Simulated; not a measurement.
**ZrSeS: what a guessed cell relaxes into**

Where does this trial cell of ZrSeS go when cell and atoms are let free?

Program: an electronic-structure code. Level of theory: DFT PBE, scalar-relativistic, plane waves, PAW. These are calculated values, not measurements.

**1. The starting structure**

Symmetry: Pmmm, No. 47, orthorhombic system. The conventional cell has a = 3.086 Å, b = 4.652 Å, c = 5.062 Å, α = 90.00°, β = 90.00°, γ = 90.00°. Zr (site symmetry mmm) has 2 S at 2.33 Å and 4 Se at 2.79 Å in its first shell of neighbours. Se (site symmetry mmm) has 2 S at 1.54 Å in its first shell of neighbours. S (site symmetry mmm) is surrounded by 2 Se at 1.54 Å and 2 Zr at 2.33 Å.

Coordinates:

```
CELL_PARAMETERS angstrom
3.08629 0.00000 0.00000
0.00000 4.65179 0.00000
0.00000 0.00000 5.06153
ATOMIC_POSITIONS crystal
Zr 0.50000 0.00000 0.50000
Se 0.00000 0.50000 0.50000
S 0.50000 0.50000 0.50000
```

The cell is invented: random cell by space group and Wyckoff sites (Pmmm, No. 47). Its size is a rough estimate.

**2. Probe: one point on a coarse mesh**

File input.yaml:

```yaml
crystal:
  lattice:
    - [3.08629354, 0.0, 0.0]
    - [0.0, 4.65179438, 0.0]
    - [0.0, 0.0, 5.06153302]
  atoms:
    - { symbol: Zr, position: [0.5, 0.0, 0.5] }
    - { symbol: Se, position: [0.0, 0.5, 0.5] }
    - { symbol: S, position: [0.5, 0.5, 0.5] }
basis:
  ecutwfc: 420
kpoints:
  mp_grid: { grid: [6, 4, 4] }
hamiltonian:
  xc: pbe
scf:
  occupations: { method: gaussian, width: 0.1 }
  lower_state_search: "off"
output:
  forces: true
  stress: true
  eigenvalues: true
```

Launch:

```bash
dft run input.yaml --threads 1 --pin off --max-ram 2560MiB --backend cpu --events-out ev --progress --plain --runs-dir out
```

Log, cut to the lines that bear on the results:

```text
[...]
SCF converged after 8 iterations
Free energy (F): -10529.689823 eV
[...]
E sigma→0 (E₀):  -10529.685148 eV
Entropy (-TS):   -0.009350 eV (-3.117 meV/atom)
Fermi energy:    9.546913 eV
[...]
--- Forces (eV/Å), atoms counted from 1 ---
  atom   1  Zr    -0.00000000     0.00000000     0.00000000
  atom   2  Se     0.00000000     0.00000000     0.00000000
  atom   3  S      0.00000000    -0.00000000     0.00000000
[...]
--- Stress (GPa, compression-positive) ---
      336.545696       0.000000      -0.000000
        0.000000      25.629265       0.000000
       -0.000000       0.000000      -4.028022
  P = ⅓ Tr σ = 119.3823 GPa (1193.823 kbar)
--- Band table (eV; the first three rows and the last of 36) ---
  k-point 0: bands = ["-42.7937", "-42.1283", "-42.0608", "-41.5080", "-41.5003", "-39.4449", "-18.1655", "-17.5236", "-17.1147", "-14.8603", "-5.1210", "-0.9812", "-0.6326", "3.7999", "7.3319", "8.3227", "8.5027", "9.2898", "11.5397", "12.0439", "12.2468"]
[...]
```

Run time: 5.9 s. Hardware: 1 thread of AMD EPYC (Zen 3), shared host; peak memory 0.39 GiB.

From the probe: pressure 119.4 GPa, largest force 0.00 eV/Å, gap on this mesh none (metal). A guess like this is first relaxed loosely on the coarse mesh.

[end of part 1 of 4]
